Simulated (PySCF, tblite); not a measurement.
# C27H15 radical: spin distribution

What do calculations give for the spin distribution of C27H15 radical (`[CH]1c2c3ccccc3cc3ccc4c5ccccc5c5cccc1c5c4c23`)?

Computed with tblite 0.8.0 and PySCF 2.14.0 and routines of our own; the level stands in each step. Atoms count from 0.

## 1. The system as given

42 atoms, charge 0, multiplicity 2; geometry from: force field, distance geometry or constructed start.

## 2. Optimising the geometry with GFN2-xTB

What the job is given:

```
{"job": {"kind": "relax", "xc": "GFN2-xTB", "basis": "xTB"}, "charge": 0, "multiplicity": 2}
C      1.233600    -1.952600     0.159800
C      1.853500    -0.618800     0.125300
C      3.279500    -0.439000     0.154500
C      4.232700    -1.477500     0.198000
C      5.607100    -1.230100     0.226000
C      6.066300     0.077200     0.188300
C      5.155700     1.128700     0.137800
C      3.774000     0.886900     0.123700
C      2.879700     1.957300     0.071500
C      1.486300     1.764900     0.053000
C      0.640400     2.863600    -0.000800
C     -0.741900     2.688800    -0.019800
C     -1.356600     1.417500     0.012900
C     -2.777800     1.242100    -0.016500
C     -3.690600     2.343900    -0.064900
C     -5.075800     2.184300    -0.080500
C     -5.609100     0.917300    -0.056900
C     -4.754500    -0.186700    -0.008500
C     -3.335400    -0.063100     0.018500
C     -2.465300    -1.203300     0.070400
C     -2.945000    -2.541600     0.101600
C     -2.094300    -3.648900     0.150300
C     -0.723400    -3.450600     0.177100
C     -0.225500    -2.158900     0.138500
C     -1.061500    -1.011400     0.089600
C     -0.498200     0.288200     0.061700
C      0.941500     0.471700     0.080400
H      1.846800    -2.835400     0.201800
H      3.924700    -2.522100     0.228500
H      6.313100    -2.055800     0.265000
H      7.140100     0.283400     0.203800
H      5.534000     2.147600     0.117000
H      3.270600     2.974700     0.046100
H      1.043800     3.875200    -0.018700
H     -1.326600     3.604000    -0.062400
H     -3.330700     3.366100    -0.092800
H     -5.722300     3.055200    -0.130200
H     -6.685000     0.773100    -0.076400
H     -5.235200    -1.159600     0.013200
H     -4.010700    -2.762600     0.087800
H     -2.505400    -4.657800     0.177500
H     -0.057000    -4.319800     0.213500
```

On the command line:

```bash
OMP_NUM_THREADS=1 python large_run.py task.json out
```

This one command runs all jobs of the session in turn.

Output:

```text
step      E/eV     max force
  0   -1781.86060    3.657
  1   -1782.21409    0.879
  2   -1782.26326    0.394
  3   -1782.28508    0.256
  4   -1782.30466    0.357
  5   -1782.32857    0.341
  6   -1782.34461    0.193
  7   -1782.35550    0.166
  8   -1782.36173    0.138
  9   -1782.36637    0.123
 10   -1782.37034    0.132
 11   -1782.37370    0.110
 12   -1782.37620    0.077
 13   -1782.37806    0.094
 14   -1782.37950    0.074
 15   -1782.38064    0.062
 16   -1782.38155    0.059
 17   -1782.38227    0.053
 18   -1782.38283    0.055
 19   -1782.38331    0.041
 20   -1782.38377    0.037
 21   -1782.38425    0.039
 22   -1782.38467    0.035
 23   -1782.38501    0.032
 24   -1782.38529    0.034
 25   -1782.38555    0.035
 26   -1782.38581    0.034
 27   -1782.38605    0.029
 28   -1782.38626    0.027
 29   -1782.38643    0.028
 30   -1782.38654    0.021
 31   -1782.38660    0.014
```

Step by step:

```csv
step,energy from step 0 (eV),largest force (eV/Å)
0,0.0000,3.6567
1,-0.3535,0.8790
2,-0.4027,0.3937
3,-0.4245,0.2558
4,-0.4441,0.3571
5,-0.4680,0.3409
6,-0.4840,0.1930
7,-0.4949,0.1658
8,-0.5011,0.1384
9,-0.5058,0.1232
11,-0.5131,0.1098
13,-0.5175,0.0943
14,-0.5189,0.0733
16,-0.5210,0.0587
18,-0.5222,0.0549
20,-0.5232,0.0363
21,-0.5237,0.0390
23,-0.5244,0.0319
25,-0.5249,0.0348
27,-0.5255,0.0288
28,-0.5257,0.0273
29,-0.5258,0.0286
30,-0.5259,0.0206
31,-0.5260,0.0139
```

Bonds that changed most:

```csv
bond,before (Å),after (Å),change (Å)
C0–C1,1.471,1.386,-0.086
C0–C23,1.474,1.404,-0.070
C25–C26,1.451,1.418,-0.033
C10–C11,1.393,1.361,-0.032
C9–C10,1.388,1.414,+0.027
C19–C20,1.422,1.396,-0.026
C13–C14,1.432,1.406,-0.026
C5–C6,1.392,1.368,-0.024
```

The final coordinates are the input of the step that follows.

## 3. Harmonic vibrations with GFN2-xTB

What the job is given:

```
{"job": {"kind": "ir", "xc": "GFN2-xTB", "basis": "xTB"}, "charge": 0, "multiplicity": 2}
C      1.234338    -1.912983     0.160545
C      1.799900    -0.648296     0.131611
C      3.231033    -0.440203     0.152528
C      4.154999    -1.491572     0.202436
C      5.510266    -1.259265     0.221056
C      6.007314     0.046343     0.190011
C      5.135912     1.099164     0.140874
C      3.740062     0.887303     0.121007
C      2.853758     1.971330     0.070278
C      1.475474     1.788027     0.050112
C      0.592559     2.891533    -0.000734
C     -0.757287     2.715535    -0.020840
C     -1.339783     1.431679     0.007919
C     -2.768216     1.241548    -0.013571
C     -3.653837     2.332238    -0.064486
C     -5.015060     2.162159    -0.085465
C     -5.550292     0.879001    -0.055726
C     -4.709262    -0.206672    -0.005561
C     -3.315289    -0.063973     0.016529
C     -2.433133    -1.212785     0.069457
C     -2.908639    -2.524438     0.102042
C     -2.045463    -3.610464     0.152685
C     -0.686606    -3.419227     0.171873
C     -0.154490    -2.117764     0.140811
C     -1.034078    -1.004381     0.089445
C     -0.480958     0.305650     0.059223
C      0.926853     0.476464     0.080177
H      1.855828    -2.793562     0.199970
H      3.811746    -2.513672     0.227580
H      6.197421    -2.091590     0.260008
H      7.074036     0.216024     0.205278
H      5.500573     2.116309     0.116309
H      3.250913     2.976625     0.046770
H      1.015569     3.885740    -0.023298
H     -1.383105     3.592177    -0.059281
H     -3.268438     3.338147    -0.088847
H     -5.667089     3.022286    -0.125081
H     -6.620886     0.738094    -0.072144
H     -5.150473    -1.189706     0.016344
H     -3.967556    -2.724975     0.088547
H     -2.452373    -4.611214     0.176821
H     -0.010415    -4.260713     0.211421
```

Output:

```text
mode    cm-1     km/mol
  1      16.8      0.01
  2      49.1      0.07
  3      63.4      0.55
  4      68.9      0.23
  5     124.0      0.83
  6     133.7      0.44
  7     166.8      0.33
  8     215.5      0.14
  9     230.1      0.06
 10     249.3      0.34
 11     252.8      0.17
 12     295.1      0.11
 13     297.4      0.42
 14     322.5      0.03
 15     337.7      0.09
 16     387.7      0.99
 17     398.5      1.16
 18     413.5      0.17
 19     414.0      0.62
 20     445.2      0.42
 21     453.0      0.39
 22     464.7      0.15
 23     472.6      1.04
 24     483.6      0.44
 25     521.0      0.10
 26     532.2      0.18
 27     546.6      0.73
 28     569.9      2.27
 29     571.7      2.45
 30     579.0      0.70
 31     579.1      0.34
 32     613.7      0.79
 33     626.7      2.33
 34     627.2      0.04
 35     665.3      0.38
 36     689.9      0.02
 37     702.5      0.49
 38     725.6      1.73
 39     733.8      1.78
 40     743.0      0.43
 41     753.1      4.47
 42     759.5     31.66
 43     762.9     11.28
 44     777.7      0.41
 45     801.1      0.74
 46     802.2      0.16
 47     819.2      8.04
 48     832.3     29.93
 49     853.9      0.71
 50     865.6      1.74
 51     866.0      0.31
 52     869.3      0.89
 53     899.5      3.25
 54     906.3      0.53
 55     907.9      0.43
 56     908.3      0.20
 57     919.5      1.29
 58     923.1      0.93
 59     923.3      0.95
 60     927.5      0.32
 61     960.6      1.54
 62    1068.6      0.02
 63    1089.8      3.04
 64    1098.2      0.12
 65    1102.4      0.08
 66    1127.4      0.23
 67    1140.3      1.52
 68    1148.3      0.14
 69    1173.2      0.12
 70    1179.7      1.05
 71    1180.6      1.12
 72    1189.2      0.11
 73    1200.0      3.73
 74    1216.1      1.15
 75    1224.2      0.40
 76    1256.1      0.04
 77    1264.0      1.28
 78    1277.1      2.55
 79    1283.1      1.22
 80    1297.9      1.00
 81    1304.8      0.19
 82    1323.0      0.51
 83    1343.1      0.89
 84    1357.7      1.50
 85    1360.3      1.50
 86    1370.5      0.81
 87    1375.6      0.17
 88    1387.6      1.50
 89    1394.8      0.45
 90    1415.1      0.31
 91    1415.6      0.56
 92    1437.9      1.55
 93    1442.5      0.31
 94    1462.3      0.01
 95    1474.0      0.14
 96    1489.7      0.02
 97    1511.7      0.87
 98    1528.9      1.05
 99    1537.4      0.08
100    1548.5      0.24
101    1554.0      0.42
102    1563.8      0.09
103    1571.5      0.98
104    1594.8      0.64
105    1599.8      0.58
106    3066.9      0.72
107    3070.6      6.00
108    3071.3     18.61
109    3074.2     35.95
110    3076.6     14.37
111    3078.2     44.25
112    3083.2     99.13
113    3086.8    124.58
114    3087.6     72.41
115    3094.4     11.38
116    3102.2      2.60
117    3103.2      3.02
118    3105.8     79.91
119    3115.3     86.70
120    3117.1     64.77
```

The strongest bands and the atoms that carry them (share of the mass-weighted mode):

```csv
cm⁻¹,km/mol,atoms
3074,36.0,"H33 66 %, H32 15 %"
3078,44.2,"H29 53 %, H31 20 %, H30 11 %"
3083,99.1,"H41 52 %, H40 32 %"
3087,124.6,"H37 42 %, H36 33 %"
3088,72.4,"H30 41 %, H29 15 %, H28 13 %, H31 11 %"
3106,79.9,"H28 56 %, H27 31 %"
3115,86.7,"H38 50 %, H39 36 %"
3117,64.8,"H35 55 %, H34 31 %"
```

## 4. Spin distribution: UKS PBE0/def2-SVP

Settings changed since step 3:

```diff
@@ -1,2 +1,2 @@
-{"job": {"kind": "ir", "xc": "GFN2-xTB", "basis": "xTB"}, "charge": 0, "multiplicity": 2}
+{"job": {"kind": "spin", "xc": "PBE0", "basis": "def2-SVP", "grid": 1}, "charge": 0, "multiplicity": 2}
 C      1.234338    -1.912983     0.160545
```

Level: UKS PBE0/def2-SVP single point, non-relativistic, gas phase.

Output:

```text
start: PBE on a coarse grid of 36233 points
cycle   1  E = -1035.5337121093  dE =  4.621e+00  |g| = 5.427e-01  |ddm| = 7.749e+00
cycle   2  E = -1035.4650552624  dE =  6.866e-02  |g| = 6.627e-01  |ddm| = 2.042e+00
cycle   3  E = -1035.7062582314  dE = -2.412e-01  |g| = 1.449e-01  |ddm| = 1.212e+00
cycle   4  E = -1035.7135288226  dE = -7.271e-03  |g| = 8.844e-02  |ddm| = 3.138e-01
cycle   5  E = -1035.7184852050  dE = -4.956e-03  |g| = 2.095e-02  |ddm| = 1.795e-01
cycle   6  E = -1035.7186697501  dE = -1.845e-04  |g| = 1.192e-02  |ddm| = 4.310e-02
cycle   7  E = -1035.7187432010  dE = -7.345e-05  |g| = 6.275e-03  |ddm| = 2.507e-02
final grid: 159432 points
cycle   8  E = -1036.0351841202  dE = -1.238e-02  |g| = 3.683e-02  |ddm| = 1.665e+00
cycle   9  E = -1036.0353556668  dE = -1.715e-04  |g| = 4.033e-02  |ddm| = 1.211e-01
cycle  10  E = -1036.0362783110  dE = -9.226e-04  |g| = 1.590e-02  |ddm| = 8.280e-02
cycle  11  E = -1036.0364739856  dE = -1.957e-04  |g| = 5.720e-03  |ddm| = 2.707e-02
cycle  12  E = -1036.0365740382  dE = -1.001e-04  |g| = 4.158e-03  |ddm| = 2.289e-02
cycle  13  E = -1036.0366258716  dE = -5.183e-05  |g| = 3.346e-03  |ddm| = 2.076e-02
cycle  14  E = -1036.0366459076  dE = -2.004e-05  |g| = 1.355e-03  |ddm| = 1.429e-02
cycle  15  E = -1036.0366498053  dE = -3.898e-06  |g| = 7.086e-04  |ddm| = 4.641e-03
cycle  16  E = -1036.0366517758  dE = -1.970e-06  |g| = 3.334e-04  |ddm| = 2.407e-03
cycle  17  E = -1036.0366505604  dE =  1.215e-06  |g| = 3.281e-04  |ddm| = 1.460e-03
cycle  18  E = -1036.0366524806  dE = -1.920e-06  |g| = 1.229e-04  |ddm| = 1.065e-03
cycle  19  E = -1036.0366520947  dE =  3.859e-07  |g| = 1.018e-04  |ddm| = 6.087e-04
cycle  20  E = -1036.0366519073  dE =  1.874e-07  |g| = 5.617e-05  |ddm| = 3.806e-04
converged SCF energy = -1036.0366519073
<S^2> = 0.8356

atom   charge     spin (Mulliken)
  0 C   -0.1175   0.3550
  1 C    0.1048  -0.1883
  2 C    0.0395   0.2014
  3 C   -0.0427  -0.1170
  4 C   -0.0003   0.1567
  5 C    0.0037  -0.1040
  6 C   -0.0231   0.1395
  7 C    0.0310  -0.1596
  8 C   -0.0718   0.4424
  9 C    0.0419  -0.1839
 10 C   -0.0151   0.2153
 11 C   -0.0430  -0.1567
 12 C    0.0236   0.2674
 13 C    0.0382  -0.0983
 14 C   -0.0531   0.0741
 15 C    0.0100  -0.0563
 16 C    0.0091   0.0760
 17 C   -0.0511  -0.0610
 18 C    0.0215   0.1042
 19 C    0.0608  -0.1216
 20 C   -0.0693   0.2088
 21 C    0.0204  -0.1181
 22 C   -0.0317   0.1931
 23 C    0.0354  -0.1430
 24 C    0.0151   0.1116
 25 C    0.0651  -0.1422
 26 C    0.0057   0.1657
 27 H   -0.0177  -0.0162
 28 H   -0.0024   0.0047
 29 H    0.0107  -0.0076
 30 H    0.0133   0.0043
 31 H   -0.0003  -0.0064
 32 H   -0.0129  -0.0203
 33 H   -0.0044  -0.0099
 34 H   -0.0063   0.0061
 35 H   -0.0047  -0.0033
 36 H    0.0098   0.0024
 37 H    0.0101  -0.0036
 38 H   -0.0054   0.0025
 39 H   -0.0045  -0.0097
 40 H    0.0089   0.0046
 41 H   -0.0017  -0.0088

charge  mult   E - E0 / eV    <S^2>
   0     4       3.2358     3.805
   1     1       5.8501     0.000
  -1     1      -1.7145     0.000
```

It took 12 min on 1 thread of Arm Neoverse N1, shared host; peak memory 0.72 GiB.

Key values:

```csv
quantity,value
⟨S²⟩,0.836
```

Mulliken spin populations:

C0 0.35; C1 -0.19; C2 0.20; C3 -0.12; C4 0.16; C5 -0.10; C6 0.14; C7 -0.16; C8 0.44; C9 -0.18; C10 0.22; C11 -0.16; C12 0.27; C13 -0.10; C14 0.07; C15 -0.06; C16 0.08; C17 -0.06; C18 0.10; C19 -0.12; C20 0.21; C21 -0.12; C22 0.19; C23 -0.14; C24 0.11; C25 -0.14; C26 0.17; H27 -0.02; H28 0.00; H29 -0.01; H30 0.00; H31 -0.01; H32 -0.02; H33 -0.01; H34 0.01; H35 0.00; H36 0.00; H37 0.00; H38 0.00; H39 -0.01; H40 0.00; H41 -0.01

Orbitals, density, ELF and potential are computed afterwards from the orbital file.

ELF in a plane through or near 42 of the atoms.

Values, 10 rows by 14 columns:
```
0.00 0.00 0.00 0.00 0.00 0.00 0.00 0.00 0.00 0.00 0.00 0.00 0.00 0.00
0.00 0.00 0.00 0.00 0.00 0.00 0.02 0.00 0.00 0.00 0.00 0.00 0.00 0.00
0.00 0.00 0.00 0.00 0.35 0.05 1.00 0.06 0.97 0.37 0.01 0.15 0.00 0.00
0.00 0.00 0.08 1.00 0.27 0.65 0.75 0.84 0.58 0.90 0.48 1.00 0.02 0.00
0.00 0.80 0.92 0.54 0.20 0.15 0.86 0.43 0.48 0.26 0.29 0.58 0.76 0.00
0.00 0.08 0.32 0.65 0.65 0.88 0.68 0.71 0.23 0.42 0.48 0.33 0.89 0.00
0.00 0.00 1.00 0.31 0.98 0.39 0.32 0.46 0.37 0.62 0.49 0.75 0.00 0.00
0.00 0.00 0.03 0.00 0.73 0.90 0.03 0.38 0.31 0.60 0.93 0.00 0.00 0.00
0.00 0.00 0.00 0.00 0.00 0.00 0.92 0.69 0.96 0.75 0.00 0.00 0.00 0.00
0.00 0.00 0.00 0.00 0.00 0.00 0.00 0.00 0.00 0.00 0.00 0.00 0.00 0.00
```
The map spans 19.3 Å across and 14.7 Å up, centred on the molecule. Atoms in the plane (x, y in Å): C0 (-1.3, -1.8), C1 (-1.8, -0.6), C2 (-3.3, -0.3), C3 (-4.2, -1.3), C4 (-5.6, -1.0), C5 (-6.0, 0.4), C6 (-5.1, 1.4), C7 (-3.7, 1.1), C8 (-2.7, 2.1), C9 (-1.4, 1.9), C10 (-0.4, 2.9), C11 (0.9, 2.7), C12 (1.4, 1.4), C13 (2.8, 1.1), C14 (3.8, 2.1), C15 (5.1, 1.9), C16 (5.6, 0.6), C17 (4.7, -0.4), C18 (3.3, -0.2), C19 (2.4, -1.3), C20 (2.8, -2.7), C21 (1.9, -3.7), C22 (0.5, -3.5), C23 (0.0, -2.1), C24 (1.0, -1.1), C25 (0.5, 0.3), C26 (-0.9, 0.5), H27 (-2.0, -2.7), H28 (-3.9, -2.3), H29 (-6.3, -1.8), H30 (-7.1, 0.6), H31 (-5.4, 2.4), H32 (-3.1, 3.1), H33 (-0.8, 3.9), H34 (1.6, 3.5), H35 (3.4, 3.2), H36 (5.8, 2.7), H37 (6.7, 0.4), H38 (5.1, -1.5), H39 (3.8, -2.9), H40 (2.2, -4.7), H41 (-0.2, -4.3).

log10 of the density (e/Å³) in the same plane.

Values, 10 rows by 14 columns:
```
-4.0 -4.0 -4.0 -4.0 -4.0 -4.0 -4.0 -4.0 -4.0 -4.0 -4.0 -4.0 -4.0 -4.0
-4.0 -4.0 -4.0 -4.0 -4.0 -3.9 -3.0 -3.5 -3.7 -4.0 -4.0 -4.0 -4.0 -4.0
-4.0 -4.0 -4.0 -3.1 -2.2 -1.9 -0.3 -1.3 -1.0 -1.7 -2.5 -2.6 -3.9 -4.0
-4.0 -4.0 -2.2 -0.1 -0.8  0.0  0.2  0.3 -0.2  0.0 -0.2  0.0 -2.7 -4.0
-4.0 -2.0 -0.3  0.6  0.8 -0.5  0.3 -0.2  0.4  0.6 -0.3  0.0 -1.6 -4.0
-4.0 -2.4 -0.6  0.1  0.1  0.3  0.0  0.1 -0.5  1.4  1.5 -0.6 -1.7 -4.0
-4.0 -3.2 -0.5 -0.5  0.2 -0.6  0.5  0.8 -0.3 -0.1 -0.7 -1.6 -4.0 -4.0
-4.0 -4.0 -2.9 -2.7 -1.6 -1.2 -1.1  0.9  0.8 -0.2 -1.4 -3.5 -4.0 -4.0
-4.0 -4.0 -4.0 -4.0 -4.0 -3.6 -1.7 -1.1 -0.4 -1.4 -3.6 -4.0 -4.0 -4.0
-4.0 -4.0 -4.0 -4.0 -4.0 -4.0 -4.0 -4.0 -3.3 -3.5 -4.0 -4.0 -4.0 -4.0
```
The map spans 19.3 Å across and 14.7 Å up, centred on the molecule. Atoms in the plane (x, y in Å): C0 (-1.3, -1.8), C1 (-1.8, -0.6), C2 (-3.3, -0.3), C3 (-4.2, -1.3), C4 (-5.6, -1.0), C5 (-6.0, 0.4), C6 (-5.1, 1.4), C7 (-3.7, 1.1), C8 (-2.7, 2.1), C9 (-1.4, 1.9), C10 (-0.4, 2.9), C11 (0.9, 2.7), C12 (1.4, 1.4), C13 (2.8, 1.1), C14 (3.8, 2.1), C15 (5.1, 1.9), C16 (5.6, 0.6), C17 (4.7, -0.4), C18 (3.3, -0.2), C19 (2.4, -1.3), C20 (2.8, -2.7), C21 (1.9, -3.7), C22 (0.5, -3.5), C23 (0.0, -2.1), C24 (1.0, -1.1), C25 (0.5, 0.3), C26 (-0.9, 0.5), H27 (-2.0, -2.7), H28 (-3.9, -2.3), H29 (-6.3, -1.8), H30 (-7.1, 0.6), H31 (-5.4, 2.4), H32 (-3.1, 3.1), H33 (-0.8, 3.9), H34 (1.6, 3.5), H35 (3.4, 3.2), H36 (5.8, 2.7), H37 (6.7, 0.4), H38 (5.1, -1.5), H39 (3.8, -2.9), H40 (2.2, -4.7), H41 (-0.2, -4.3).

On the surface of density 0.002 e/bohr³ the electrostatic potential runs from -0.63 V near C16 to 1.06 V near H38.

The spin density lies nearest to C8 11 %, C0 9 %, C12 6 %.

## 5. Summary of results

| quantity | value |
| --- | --- |
| strongest infrared band | 3087 cm⁻¹, 125 km/mol |
| zero-point energy (GFN2-xTB) | 200.2 kcal/mol |
| ⟨S²⟩ (step 4, UKS PBE0/def2-SVP) | 0.836 |
| largest Mulliken spins | C8 +0.44, C0 +0.35, C12 +0.27, C10 +0.22 |
| charge 0, multiplicity 4 | +3.24 eV from this state |
| charge 1, multiplicity 1 | +5.85 eV from this state |
| charge -1, multiplicity 1 | -1.71 eV from this state |
| surface potential | -0.63 V near C16 to 1.06 V near H38 |

All 120 modes are real, so the xTB geometry is a minimum. The strongest single mode, at 3087 cm⁻¹, moves mainly H37 and H36. GFN2-xTB is a fitted tight-binding method: band positions and strengths are rough. Its intensities can rank the bands wrongly. 
